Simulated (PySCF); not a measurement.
# CH3GeN: NMR shieldings, spin-spin couplings, part 2 of 2

PySCF 2.14.0. Atoms count from 0.

### Step 8. NMR shieldings: PBE0/pcJ-1 Ge:dyall-v2z (guess random; max_cycle 91), spin–orbit

The job: settings as JSON, then the geometry in Å.

```
{"job": {"kind": "hnmr", "xc": "PBE0", "basis": {"default": "pcJ-1", "Ge": "dyall-v2z"}, "rel": "so", "scf": {"guess": "random", "max_cycle": 91}}, "charge": 0, "multiplicity": 1}
N      2.468229     0.205690     0.026087
C      1.313228     0.108584     0.009570
Ge    -0.604772    -0.056682    -0.015901
H     -1.156658     1.210120    -0.674098
H     -0.933989    -1.310567    -0.829857
H     -1.061596    -0.187365     1.439191
```

Method: PBE0/pcJ-1 Ge:dyall-v2z GIAO NMR shielding, X2C with spin-orbit coupling, screened-nuclear two-electron part, Gaussian nuclei, gas phase.

Log:

```text
spin-free SCF
start from random orthonormal orbitals
final grid: 51360 points
cycle   1  E = -2073.7750472658  dE = -2.309e+05  |g| = 1.040e+02  |ddm| = 1.347e+02
cycle   2  E = -1791.4890544735  dE =  2.823e+02  |g| = 2.255e+01  |ddm| = 9.765e+01
cycle   3  E = -1841.6292851260  dE = -5.014e+01  |g| = 6.694e+01  |ddm| = 1.037e+02
cycle   4  E = -1882.5583487784  dE = -4.093e+01  |g| = 5.793e+01  |ddm| = 6.900e+00
cycle   5  E = -1948.4711475193  dE = -6.591e+01  |g| = 5.399e+01  |ddm| = 2.155e+01
cycle   6  E = -1949.9755925973  dE = -1.504e+00  |g| = 5.363e+01  |ddm| = 2.223e-01
cycle   7  E = -1961.7412614020  dE = -1.177e+01  |g| = 5.126e+01  |ddm| = 1.923e+00
cycle   8  E = -2045.6316014716  dE = -8.389e+01  |g| = 4.491e+01  |ddm| = 3.667e+00
cycle   9  E = -1981.9688971155  dE =  6.366e+01  |g| = 4.679e+01  |ddm| = 2.480e+00
cycle  10  E = -2093.8029578130  dE = -1.118e+02  |g| = 3.378e+01  |ddm| = 8.992e+00
cycle  11  E = -1786.2336450497  dE =  3.076e+02  |g| = 2.432e+01  |ddm| = 5.866e+01
cycle  12  E = -2115.5627874915  dE = -3.293e+02  |g| = 2.796e+01  |ddm| = 5.825e+01
cycle  13  E = -2153.3522655819  dE = -3.779e+01  |g| = 1.591e+01  |ddm| = 6.471e+00
cycle  14  E = -2185.9330184913  dE = -3.258e+01  |g| = 8.004e+00  |ddm| = 6.646e+00
cycle  15  E = -2176.9096559172  dE =  9.023e+00  |g| = 3.781e+00  |ddm| = 2.276e+01
cycle  16  E = -2138.3106070338  dE =  3.860e+01  |g| = 1.407e+01  |ddm| = 2.488e+01
cycle  17  E = -2173.2887123252  dE = -3.498e+01  |g| = 7.381e+00  |ddm| = 9.146e+00
cycle  18  E = -2177.3153289120  dE = -4.027e+00  |g| = 6.888e+00  |ddm| = 7.990e+00
cycle  19  E = -2180.0029822741  dE = -2.688e+00  |g| = 6.209e+00  |ddm| = 2.384e+00
cycle  20  E = -2181.8275395067  dE = -1.825e+00  |g| = 5.678e+00  |ddm| = 3.694e+00
cycle  21  E = -2184.5719043674  dE = -2.744e+00  |g| = 4.675e+00  |ddm| = 4.461e+00
cycle  22  E = -2185.5282506878  dE = -9.563e-01  |g| = 4.241e+00  |ddm| = 1.564e+00
cycle  23  E = -2186.4345094425  dE = -9.063e-01  |g| = 3.893e+00  |ddm| = 1.091e+00
cycle  24  E = -2166.2806597997  dE =  2.015e+01  |g| = 4.607e+00  |ddm| = 1.284e+01
cycle  25  E = -2186.3300472459  dE = -2.005e+01  |g| = 4.063e+00  |ddm| = 1.297e+01
cycle  26  E = -2186.9412153316  dE = -6.112e-01  |g| = 3.871e+00  |ddm| = 2.931e-01
cycle  27  E = -2186.3202994859  dE =  6.209e-01  |g| = 4.045e+00  |ddm| = 4.509e-01
cycle  28  E = -2186.2802135927  dE =  4.009e-02  |g| = 4.083e+00  |ddm| = 6.947e-02
cycle  29  E = -2187.5267639412  dE = -1.247e+00  |g| = 3.907e+00  |ddm| = 7.880e-01
cycle  30  E = -2187.6182636843  dE = -9.150e-02  |g| = 3.806e+00  |ddm| = 3.716e-01
cycle  31  E = -2187.5181926777  dE =  1.001e-01  |g| = 3.796e+00  |ddm| = 1.481e-01
cycle  32  E = -2187.8384729849  dE = -3.203e-01  |g| = 3.833e+00  |ddm| = 5.167e-01
cycle  33  E = -2166.8160354644  dE =  2.102e+01  |g| = 4.783e+00  |ddm| = 1.313e+01
cycle  34  E = -2191.2079397605  dE = -2.439e+01  |g| = 2.716e+00  |ddm| = 1.299e+01
cycle  35  E = -2192.5667704401  dE = -1.359e+00  |g| = 1.449e+00  |ddm| = 1.296e+00
cycle  36  E = -2192.6114674371  dE = -4.470e-02  |g| = 1.433e+00  |ddm| = 1.000e+00
cycle  37  E = -2193.0908925226  dE = -4.794e-01  |g| = 3.968e-01  |ddm| = 7.646e-01
cycle  38  E = -2193.1348057383  dE = -4.391e-02  |g| = 1.166e-01  |ddm| = 3.612e-01
cycle  39  E = -2193.1375709804  dE = -2.765e-03  |g| = 2.215e-02  |ddm| = 9.861e-02
cycle  40  E = -2193.1376849209  dE = -1.139e-04  |g| = 8.009e-03  |ddm| = 2.283e-02
cycle  41  E = -2193.1376994814  dE = -1.456e-05  |g| = 2.238e-03  |ddm| = 6.650e-03
cycle  42  E = -2193.1377006469  dE = -1.166e-06  |g| = 2.538e-04  |ddm| = 1.449e-03
cycle  43  E = -2193.1377006564  dE = -9.500e-09  |g| = 5.782e-05  |ddm| = 1.981e-04
converged SCF energy = -2193.1377006564
two-component SCF
cycle   1  E = -2193.1004144342  dE = -2.193e+03  |FDS-SDF| = 1.504e+01
cycle   2  E = -2193.1805977834  dE = -8.018e-02  |FDS-SDF| = 7.131e-02
cycle   3  E = -2193.1806527124  dE = -5.493e-05  |FDS-SDF| = 2.457e-03
cycle   4  E = -2193.1806532908  dE = -5.784e-07  |FDS-SDF| = 1.418e-03
cycle   5  E = -2193.1806533794  dE = -8.862e-08  |FDS-SDF| = 4.728e-04
cycle   6  E = -2193.1806533955  dE = -1.614e-08  |FDS-SDF| = 9.771e-05
cycle   7  E = -2193.1806533972  dE = -1.641e-09  |FDS-SDF| = 5.000e-05
converged, E = -2193.1806533972

Field gradients (au) and densities at the nuclei (bohr^-3)
atom        Vxx        Vyy        Vzz        centre      nuclear mean
  0 N      0.5312     0.5316    -1.0628        205.446        205.441
  1 C      0.1852     0.1853    -0.3705        126.266        126.264
  2 Ge    -0.6638    -0.6643     1.3281      29255.149      29225.774
  3 H     -0.0665    -0.0696     0.1360          0.405          0.405
  4 H     -0.0664    -0.0695     0.1359          0.405          0.405
  5 H     -0.0664    -0.0695     0.1359          0.405          0.405
without picture change
  2 Ge                           1.3702                     45023.656

Core orbital energies (eV)
atom   shell        mean    spread
  2 Ge 1s       -11007.208   0.000
  2 Ge 2s        -1392.045   0.000
  2 Ge 3s         -177.500   0.000
  2 Ge 4s          -17.790   0.000
  2 Ge 2p1/2     -1236.738   0.000
  2 Ge 2p3/2     -1204.978   0.018
  2 Ge 3p1/2      -125.898   0.000
  2 Ge 3p3/2      -121.554   0.058
  2 Ge 3d3/2       -34.118   0.073
  2 Ge 3d5/2       -33.529   0.107

Shielding tensors (ppm)
atom      isotropic    diamagn.    paramagn.     s11        s22        s33       span
  0 N      -105.59      337.18     -442.77    -312.94    -312.87     309.02     621.96
  1 C        64.59      258.25     -193.66     -48.98     -48.97     291.72     340.70
  2 Ge     1829.81     2650.52     -820.71    1827.86    1828.48    1833.09       5.23
  3 H        26.84       26.98       -0.14      20.32      22.61      37.60      17.28
  4 H        26.84       26.98       -0.14      20.31      22.61      37.59      17.27
  5 H        26.84       26.99       -0.15      20.31      22.61      37.59      17.27
```

Wall time 28 s (1 thread of Intel Xeon 6975P-C, shared host); peak memory 0.89 GiB.

Despite a poor start guess, the SCF converged in 43 cycles.

Key values:

```
                       quantity       value
energy from spin-orbit coupling  -0.0430 Eh
```

### Step 9. NMR shieldings: B3LYP/pcJ-1 Ge:dyall-v2z (solvent benzene; B3LYP) in benzene, spin-free

The job: settings as JSON, then the geometry in Å.

```
{"job": {"kind": "hnmr", "xc": "B3LYP", "basis": {"default": "pcJ-1", "Ge": "dyall-v2z"}, "rel": "sf", "solvent": "benzene"}, "charge": 0, "multiplicity": 1}
N      2.468229     0.205690     0.026087
C      1.313228     0.108584     0.009570
Ge    -0.604772    -0.056682    -0.015901
H     -1.156658     1.210120    -0.674098
H     -0.933989    -1.310567    -0.829857
H     -1.061596    -0.187365     1.439191
```

Level: B3LYP/pcJ-1 Ge:dyall-v2z GIAO NMR shielding, spin-free X2C, Gaussian nuclei, IEF-PCM benzene.

Log:

```text
spin-free SCF
coarse grid: 25136 points
cycle   1  E = -2193.5351412385  dE =  7.538e-02  |g| = 5.407e-01  |ddm| = 2.044e+00
cycle   2  E = -2193.3930745157  dE =  1.421e-01  |g| = 1.078e+00  |ddm| = 8.405e-01
cycle   3  E = -2193.5731417800  dE = -1.801e-01  |g| = 1.860e-01  |ddm| = 5.759e-01
cycle   4  E = -2193.5781121018  dE = -4.970e-03  |g| = 6.697e-02  |ddm| = 1.102e-01
cycle   5  E = -2193.5789347730  dE = -8.227e-04  |g| = 9.307e-03  |ddm| = 3.685e-02
cycle   6  E = -2193.5789566465  dE = -2.187e-05  |g| = 1.812e-03  |ddm| = 8.784e-03
cycle   7  E = -2193.5789571253  dE = -4.788e-07  |g| = 3.121e-04  |ddm| = 1.476e-03
final grid: 51360 points
cycle   8  E = -2193.5790363796  dE = -8.458e-09  |g| = 4.993e-04  |ddm| = 5.955e-04
cycle   9  E = -2193.5790363014  dE =  7.820e-08  |g| = 9.200e-04  |ddm| = 6.265e-04
cycle  10  E = -2193.5790364043  dE = -1.029e-07  |g| = 1.844e-04  |ddm| = 4.173e-04
cycle  11  E = -2193.5790364102  dE = -5.951e-09  |g| = 3.001e-05  |ddm| = 9.979e-05
converged SCF energy = -2193.5790364102
check of the scalar solution
cycle   1  E = -2193.5790364102  dE = -2.194e+03  |FDS-SDF| = 3.001e-05
cycle   2  E = -2193.5790364098  dE =  4.775e-10  |FDS-SDF| = 5.731e-05
converged, E = -2193.5790364098

Field gradients (au) and densities at the nuclei (bohr^-3)
atom        Vxx        Vyy        Vzz        centre      nuclear mean
  0 N      0.5311     0.5314    -1.0625        205.550        205.545
  1 C      0.2109     0.2109    -0.4218        126.437        126.435
  2 Ge    -0.7157    -0.7165     1.4323      29254.080      29224.635
  3 H     -0.0660    -0.0693     0.1353          0.420          0.420
  4 H     -0.0660    -0.0692     0.1352          0.420          0.420
  5 H     -0.0660    -0.0692     0.1352          0.420          0.420
without picture change
  2 Ge                           1.4778                     45026.817

Core orbital energies (eV)
atom   shell        mean    spread
  2 Ge 1s       -10996.620   0.000
  2 Ge 2s        -1387.878   0.000
  2 Ge 3s         -175.476   0.000
  2 Ge 4s          -17.248   0.000
  2 Ge 2p        -1212.344   0.029
  2 Ge 3p         -121.425   0.097
  2 Ge 3d          -32.950   0.159

Shielding tensors (ppm)
atom      isotropic    diamagn.    paramagn.     s11        s22        s33       span
  0 N       -96.95      340.89     -437.84    -299.46    -299.39     308.00     607.46
  1 C        55.39      258.30     -202.91     -62.07     -62.06     290.31     352.39
  2 Ge     1609.02     2766.90    -1157.87    1603.87    1604.51    1618.69      14.82
  3 H        26.85       27.17       -0.31      20.61      22.16      37.80      17.19
  4 H        26.85       27.16       -0.31      20.60      22.17      37.79      17.18
  5 H        26.85       27.18       -0.32      20.60      22.17      37.79      17.18
```

Run time: 8.6 s. Hardware: 1 thread of Intel Xeon 6975P-C, shared host; peak memory 0.86 GiB.

### Step 10. Shieldings side by side

```
                                                                            run     Ge2      N0    C1    H4    H5    H3   time
               step 7, KT2/pcJ-1 Ge:dyall-v2z (KT2; fitting ratio 3), spin-free  1649.0   -80.7  79.9  26.7  26.7  26.7  4.7 s
       step 8, PBE0/pcJ-1 Ge:dyall-v2z (guess random; max_cycle 91), spin–orbit  1829.8  -105.6  64.6  26.8  26.8  26.8   28 s
step 9, B3LYP/pcJ-1 Ge:dyall-v2z (solvent benzene; B3LYP) in benzene, spin-free  1609.0   -96.9  55.4  26.9  26.9  26.9  8.6 s
```

### Step 11. Summary of results

This closing draws on all 2 parts.

```
                                                                                                  quantity                                                          value
                                                                                               point group                                                            C3v
                                                                      rotational constants (main isotopes)                                          78.02, 3.59, 3.59 GHz
                               largest reduced coupling (step 6, PBE0/cc-pVDZ Ge:jorge-TZP-DKH, spin-free)                       Ge2–H3: J = -104.1 Hz, K = 248·10¹⁹ T²/J
                             shieldings (step 7, KT2/pcJ-1 Ge:dyall-v2z (KT2; fitting ratio 3), spin-free)   N0 -80.7, C1 79.9, Ge2 1649.0, H3 26.7, H4 26.7, H5 26.7 ppm
energy from spin-orbit coupling (step 8, PBE0/pcJ-1 Ge:dyall-v2z (guess random; max_cycle 91), spin–orbit)                                                     -0.0430 Eh
                     shieldings (step 8, PBE0/pcJ-1 Ge:dyall-v2z (guess random; max_cycle 91), spin–orbit)  N0 -105.6, C1 64.6, Ge2 1829.8, H3 26.8, H4 26.8, H5 26.8 ppm
              shieldings (step 9, B3LYP/pcJ-1 Ge:dyall-v2z (solvent benzene; B3LYP) in benzene, spin-free)   N0 -96.9, C1 55.4, Ge2 1609.0, H3 26.9, H4 26.9, H5 26.9 ppm
                                                                                                      runs                             1 failed, 1 ended on unsound input
```

What this shows: Relaxing lowered the energy by 0.073 eV in 6 steps; the close pair that moved most is Ge2–H3, from 1.476 to 1.531 Å. In step 7, N0 has the widest tensor, 584 ppm. Ge2 moves most between the runs, by 221 ppm; the labels say what changes from run to run.
